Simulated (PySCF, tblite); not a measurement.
**C₂H₁₂Ge₂Si: geometry, infrared bands and NMR shifts**

Wanted: the infrared bands and NMR shifts of C₂H₁₂Ge₂Si (`CC[SiH2][GeH2][GeH3]`), by calculation.

The runs use tblite 0.8.0 and PySCF 2.14.0, with density-fitted response routines of our own; the level of theory stands in each step. All values are computed, except where a source is named. Atoms are numbered from 0 throughout.

## (1) The molecule as given

17 atoms, charge 0, multiplicity 1; geometry from: force field or distance geometry start.

Bonds of the start (Å): C0–C1 1.51, C1–Si2 1.85, Si2–Ge3 2.27, Ge3–Ge4 2.38, C0–H5 1.12, C0–H6 1.12, C0–H7 1.09, C1–H8 1.11, C1–H9 1.11, Si2–H10 1.48, Si2–H11 1.48, Ge3–H12 1.58, Ge3–H13 1.56, Ge4–H14 1.56, Ge4–H15 1.56, Ge4–H16 1.54.

## (2) Optimising the geometry with GFN2-xTB

The job: settings as JSON, then the geometry in Å.

```
{"job": {"kind": "relax", "xc": "GFN2-xTB", "basis": "xTB"}, "charge": 0, "multiplicity": 1}
C     -1.973700    -0.286900     0.944100
C     -1.925900    -0.032400    -0.541700
Si    -0.440700     0.931600    -1.085400
Ge     1.349200     0.855800     0.309700
Ge     2.647400    -1.132700     0.133900
H     -2.252700     0.621100     1.540200
H     -2.838000    -0.982200     1.111700
H     -1.073600    -0.763200     1.340400
H     -1.897800    -1.019600    -1.057300
H     -2.853900     0.526000    -0.797500
H     -0.081700     0.452000    -2.439700
H     -0.909200     2.330100    -1.257000
H      0.933000     1.100500     1.811500
H      2.293900     2.036300    -0.057800
H      2.782400    -1.630500    -1.336700
H      4.092700    -0.762500     0.590700
H      2.141600    -2.231300     1.080000
```

Launch:

```bash
OMP_NUM_THREADS=1 python probes_run.py task.json out
```

The driver reads the jobs from task.json and runs them one after another.

The program printed:

```text
step      E/eV     max force
  0    -434.37951    1.887
  1    -434.52455    0.762
  2    -434.60367    0.695
  3    -434.64842    0.575
  4    -434.68996    0.602
  5    -434.71288    0.424
  6    -434.72780    0.303
  7    -434.73746    0.332
  8    -434.74845    0.305
  9    -434.75578    0.258
 10    -434.75984    0.156
 11    -434.76226    0.150
 12    -434.76481    0.153
 13    -434.76796    0.172
 14    -434.77072    0.136
 15    -434.77216    0.069
 16    -434.77274    0.053
 17    -434.77313    0.051
 18    -434.77370    0.083
 19    -434.77446    0.089
 20    -434.77526    0.074
 21    -434.77590    0.064
 22    -434.77651    0.084
 23    -434.77730    0.133
 24    -434.77830    0.142
 25    -434.77927    0.095
 26    -434.77997    0.060
 27    -434.78050    0.055
 28    -434.78108    0.088
 29    -434.78185    0.102
 30    -434.78271    0.101
 31    -434.78356    0.090
 32    -434.78437    0.080
 33    -434.78519    0.076
 34    -434.78594    0.057
 35    -434.78647    0.047
 36    -434.78679    0.046
 37    -434.78706    0.052
 38    -434.78736    0.047
 39    -434.78765    0.035
 40    -434.78788    0.033
 41    -434.78807    0.045
 42    -434.78825    0.044
 43    -434.78844    0.031
 44    -434.78859    0.039
 45    -434.78872    0.037
 46    -434.78888    0.035
 47    -434.78911    0.035
 48    -434.78937    0.042
 49    -434.78963    0.043
 50    -434.78987    0.037
 51    -434.79009    0.031
 52    -434.79026    0.024
 53    -434.79037    0.026
 54    -434.79047    0.025
 55    -434.79059    0.033
 56    -434.79078    0.036
 57    -434.79105    0.040
 58    -434.79142    0.051
 59    -434.79190    0.062
 60    -434.79257    0.079
 61    -434.79352    0.086
 62    -434.79476    0.092
 63    -434.79616    0.102
 64    -434.79753    0.094
 65    -434.79881    0.093
 66    -434.80018    0.081
 67    -434.80182    0.097
 68    -434.80292    0.164
 69    -434.80142    0.239
 70    -434.80312    0.232
 71    -434.80033    0.191
 72    -434.80659    0.053
 73    -434.80745    0.073
 74    -434.80815    0.068
 75    -434.80919    0.054
 76    -434.80998    0.051
 77    -434.81057    0.053
 78    -434.81123    0.043
 79    -434.81159    0.039
 80    -434.81193    0.040
 81    -434.81228    0.046
 82    -434.81265    0.045
 83    -434.81287    0.033
 84    -434.81303    0.027
 85    -434.81323    0.040
 86    -434.81353    0.055
 87    -434.81392    0.048
 88    -434.81422    0.035
 89    -434.81433    0.031
 90    -434.81444    0.022
 91    -434.81451    0.018
 92    -434.81464    0.030
 93    -434.81481    0.037
 94    -434.81513    0.043
 95    -434.81547    0.047
 96    -434.81578    0.052
 97    -434.81599    0.044
 98    -434.81616    0.035
 99    -434.81641    0.048
100    -434.81677    0.049
101    -434.81706    0.044
102    -434.81741    0.043
103    -434.81779    0.040
104    -434.81821    0.041
105    -434.81853    0.042
106    -434.81872    0.029
107    -434.81885    0.025
108    -434.81898    0.028
109    -434.81915    0.034
110    -434.81937    0.032
111    -434.81955    0.024
112    -434.81966    0.019
113    -434.81973    0.020
114    -434.81980    0.020
115    -434.81987    0.021
116    -434.81997    0.023
117    -434.82008    0.028
118    -434.82021    0.027
119    -434.82033    0.031
120    -434.82044    0.025
121    -434.82051    0.019
122    -434.82057    0.019
123    -434.82064    0.020
124    -434.82071    0.022
125    -434.82079    0.020
126    -434.82085    0.016
127    -434.82090    0.018
128    -434.82093    0.019
129    -434.82096    0.016
130    -434.82100    0.017
131    -434.82106    0.022
132    -434.82112    0.022
133    -434.82119    0.023
134    -434.82129    0.028
135    -434.82140    0.030
136    -434.82150    0.021
137    -434.82158    0.026
138    -434.82164    0.026
139    -434.82171    0.024
140    -434.82177    0.020
141    -434.82180    0.010
```

Step by step: (not every step is listed)

```tsv
step	energy from step 0 (eV)	largest force (eV/Å)
0	0.0000	1.8870
1	-0.1450	0.7623
2	-0.2242	0.6950
3	-0.2689	0.5752
4	-0.3105	0.6022
5	-0.3334	0.4241
6	-0.3483	0.3033
7	-0.3580	0.3319
8	-0.3689	0.3048
20	-0.3958	0.0736
32	-0.4049	0.0802
44	-0.4091	0.0387
56	-0.4113	0.0364
68	-0.4234	0.1645
80	-0.4324	0.0402
92	-0.4351	0.0303
104	-0.4387	0.0412
116	-0.4405	0.0228
128	-0.4414	0.0191
136	-0.4420	0.0214
137	-0.4421	0.0256
138	-0.4421	0.0263
139	-0.4422	0.0239
140	-0.4423	0.0203
141	-0.4423	0.0102
```

Close pairs (by a distance rule), those that changed most:

```tsv
bond	before (Å)	after (Å)	change (Å)
Si2–Ge3	2.271	2.354	+0.083
Ge3–H12	1.577	1.516	-0.061
Ge4–H15	1.560	1.502	-0.059
Ge4–H14	1.558	1.504	-0.054
C1–Si2	1.852	1.904	+0.052
Ge3–H13	1.556	1.515	-0.041
C0–H5	1.121	1.088	-0.033
C0–H6	1.122	1.089	-0.033
```

The final coordinates are the input of the step that follows.

## (3) Harmonic vibrations with GFN2-xTB

The job: settings as JSON, then the geometry in Å.

```
{"job": {"kind": "ir", "xc": "GFN2-xTB", "basis": "xTB"}, "charge": 0, "multiplicity": 1}
C     -1.877907    -0.376974     0.919892
C     -1.665380    -0.249840    -0.583282
Si    -0.617664     1.277313    -1.025799
Ge     1.453309     1.036474     0.067113
Ge     2.347634    -1.166870     0.266206
H     -2.416703     0.486113     1.305611
H     -2.451891    -1.270239     1.161498
H     -0.919663    -0.440375     1.438877
H     -1.163822    -1.149542    -0.949568
H     -2.634087    -0.207615    -1.082008
H     -0.438656     1.340298    -2.481312
H     -1.305228     2.495839    -0.584214
H      1.448968     1.616755     1.467847
H      2.543850     1.881684    -0.559051
H      2.561000    -1.855737    -1.053548
H      3.671723    -1.284733     0.964374
H      1.457519    -2.120520     1.016377
```

The program printed:

```text
mode    cm-1     km/mol
  1      24.7      0.04
  2      38.6      0.01
  3      48.2      0.53
  4      69.3      0.13
  5     123.4      1.83
  6     226.0      0.14
  7     245.6      1.87
  8     253.1     26.97
  9     275.8      7.84
 10     355.1      2.08
 11     367.1     16.00
 12     380.3     20.92
 13     438.0     34.73
 14     555.5     32.32
 15     585.4    850.08
 16     614.6     19.27
 17     646.3    111.93
 18     711.8     62.41
 19     746.5    143.68
 20     776.5    215.58
 21     810.5    609.82
 22     877.2    123.55
 23     881.1    143.72
 24     888.3    186.61
 25     972.5     15.00
 26    1014.3      6.48
 27    1073.8      8.77
 28    1235.4      3.09
 29    1280.1      1.43
 30    1416.9      2.24
 31    1476.0      1.90
 32    1497.0      1.16
 33    1509.4      3.02
 34    1839.6    299.67
 35    1898.6    320.66
 36    1907.5    471.39
 37    1989.9    636.92
 38    2001.3    597.46
 39    2209.7    282.71
 40    2215.5    371.40
 41    2948.4     36.01
 42    2975.7     25.61
 43    2987.0     65.38
 44    3015.8     36.29
 45    3028.7     28.30
```

The strongest bands and the atoms that carry them (share of the mass-weighted mode):

```tsv
cm⁻¹	km/mol	atoms
585	850.1	H13 31 %, H12 26 %, H11 24 %
810	609.8	H14 28 %, H15 28 %, H16 26 %
1840	299.7	H12 53 %, H13 41 %
1899	320.7	H16 37 %, H14 30 %, H15 26 %
1908	471.4	H13 57 %, H12 40 %
1990	636.9	H16 54 %, H14 41 %
2001	597.5	H15 69 %, H14 24 %
2216	371.4	H11 91 %
```

## (4) NMR shieldings: PBE0/pcSseg-1

Settings changed since step 3:

```diff
@@ -1,2 +1,2 @@
-{"job": {"kind": "ir", "xc": "GFN2-xTB", "basis": "xTB"}, "charge": 0, "multiplicity": 1}
+{"job": {"kind": "nmr", "xc": "PBE0", "basis": "pcSseg-1"}, "charge": 0, "multiplicity": 1}
 C     -1.877907    -0.376974     0.919892
```

With the program's defaults for keys left out, this is: GIAO PBE0/pcSseg-1 NMR shielding, non-relativistic, gas phase.

The program printed:

```text
coarse grid: 61272 points
cycle   1  E = -4525.6314573410  dE = -1.260e+00  |g| = 1.188e+00  |ddm| = 3.746e+00
cycle   2  E = -4525.6002977539  dE =  3.116e-02  |g| = 1.153e+00  |ddm| = 1.086e+00
cycle   3  E = -4525.7209269406  dE = -1.206e-01  |g| = 1.145e-01  |ddm| = 7.345e-01
cycle   4  E = -4525.7229597575  dE = -2.033e-03  |g| = 3.056e-02  |ddm| = 1.267e-01
cycle   5  E = -4525.7232008891  dE = -2.411e-04  |g| = 5.318e-03  |ddm| = 3.170e-02
cycle   6  E = -4525.7232057206  dE = -4.832e-06  |g| = 1.245e-03  |ddm| = 6.072e-03
final grid: 124888 points
cycle   7  E = -4525.7231707364  dE = -6.772e-08  |g| = 1.393e-03  |ddm| = 3.973e-03
cycle   8  E = -4525.7231706475  dE =  8.886e-08  |g| = 1.751e-03  |ddm| = 3.427e-03
cycle   9  E = -4525.7231712354  dE = -5.879e-07  |g| = 1.564e-04  |ddm| = 1.615e-03
cycle  10  E = -4525.7231712407  dE = -5.250e-09  |g| = 7.405e-06  |ddm| = 1.842e-04
cycle  11  E = -4525.7231712407  dE = -1.455e-11  |g| = 3.908e-06  |ddm| = 1.159e-05
converged SCF energy = -4525.7231712407

GIAO shielding tensors (ppm)
atom      isotropic    diamagn.    paramagn.     s11        s22        s33       span
  0 C      173.438     248.815     -75.378    165.965    168.723    185.624     19.659
  1 C      181.065     252.354     -71.289    174.425    182.422    186.348     11.923
  2 Si     409.573     880.289    -470.716    374.500    396.889    457.330     82.830
  3 Ge    1728.875    2758.327   -1029.452   1694.468   1720.873   1771.284     76.816
  4 Ge    1685.107    2755.785   -1070.678   1647.978   1672.865   1734.477     86.499
  5 H       30.753      30.040       0.713     26.561     28.276     37.423     10.862
  6 H       30.183      29.272       0.911     25.367     26.818     38.363     12.996
  7 H       30.712      32.495      -1.784     24.813     31.973     35.350     10.536
  8 H       30.991      32.626      -1.636     27.260     29.326     36.385      9.125
  9 H       30.652      29.494       1.158     25.114     28.106     38.736     13.622
 10 H       27.485      28.846      -1.362     23.358     25.334     33.762     10.404
 11 H       27.637      28.969      -1.332     23.747     25.325     33.839     10.092
 12 H       28.337      30.320      -1.984     21.698     22.669     40.643     18.945
 13 H       28.468      29.801      -1.333     21.056     22.869     41.478     20.423
 14 H       28.508      29.286      -0.778     21.471     23.072     40.981     19.510
 15 H       28.347      28.818      -0.471     21.243     22.215     41.582     20.339
 16 H       28.471      29.552      -1.081     20.887     24.324     40.201     19.314
```

It took 71 s on 1 thread of Arm Neoverse N1, shared host; peak memory 1 GiB.

The references, computed at this level on geometries of the same kind, shield at (ppm): 1H TMS 31.72, 13C TMS 186.9, 29Si TMS 349.2, 73Ge GeMe4 1331. Their shielding less the atom's gives the shift. The references are single molecules in the gas phase. Atoms listed in one row are averaged.

```tsv
atoms	environment	σ (ppm)	δ (ppm)
C0	methyl carbon	173.4	13.5
C1	sp3 CH2 bonded to Si	181.1	5.9
H10, H11	hydrogen on a silicon bonded to C, Ge	27.56	4.16
H12, H13	hydrogen on a germanium bonded to Ge, Si	28.40	3.31
H14, H15, H16	hydrogen on a germanium bonded to Ge	28.44	3.27
H5, H6, H7	hydrogen on a methyl carbon	30.55	1.17
H8, H9	hydrogen on an sp3 CH2 bonded to Si	30.82	0.90
Si2	silicon bonded to C, Ge, 2 H	409.6	-60.4
Ge4	germanium bonded to Ge, 3 H	1685	-354
Ge3	germanium bonded to Ge, Si, 2 H	1729	-398
```

The run also stored atomic charges by several schemes (e):

```tsv
atoms	Mulliken	IAO	Hirshfeld	ESP fit
C0	-0.30	-0.41	-0.12	-0.17
C1	-0.57	-0.52	-0.15	-0.10
Si2	0.54	0.50	0.26	0.25
Ge3	-0.33	0.05	0.14	0.02
Ge4	0.02	0.21	0.20	0.16
```

Mayer bond orders: C0–C1 1.05, C1–Si2 0.93, Si2–Ge3 0.86, Ge3–Ge4 0.91.

## (5) Results

| quantity | value |
| --- | --- |
| strongest single infrared mode (GFN2-xTB) | 585 cm⁻¹, 850 km/mol |
| zero-point energy (GFN2-xTB) | 73.5 kcal/mol |
| 13C shifts against TMS (PBE0/pcSseg-1) | 13.5, 5.9 ppm |
| 1H shifts against TMS (PBE0/pcSseg-1, means over atoms taken as alike) | 4.16, 3.31, 3.27, 1.17, 0.90 ppm |
| 29Si shifts against TMS (PBE0/pcSseg-1) | -60.4 ppm |
| 73Ge shifts against GeMe4 (PBE0/pcSseg-1) | -354, -398 ppm |

**Reading.** Relaxing lowered the energy by 0.442 eV in 141 steps; the close pair that moved most is Si2–Ge3, from 2.271 to 2.354 Å. All 45 modes are real, so the xTB geometry is a minimum. The strongest single mode, at 585 cm⁻¹, has its largest shares on H13, H12 and H11 (the list is cut at 3 atoms). Unscaled tight-binding wavenumbers are off by several per cent, some by more. Its intensities can rank the bands wrongly. Spin-orbit coupling is left out, which matters for shieldings and couplings at and beside the heavy atoms.
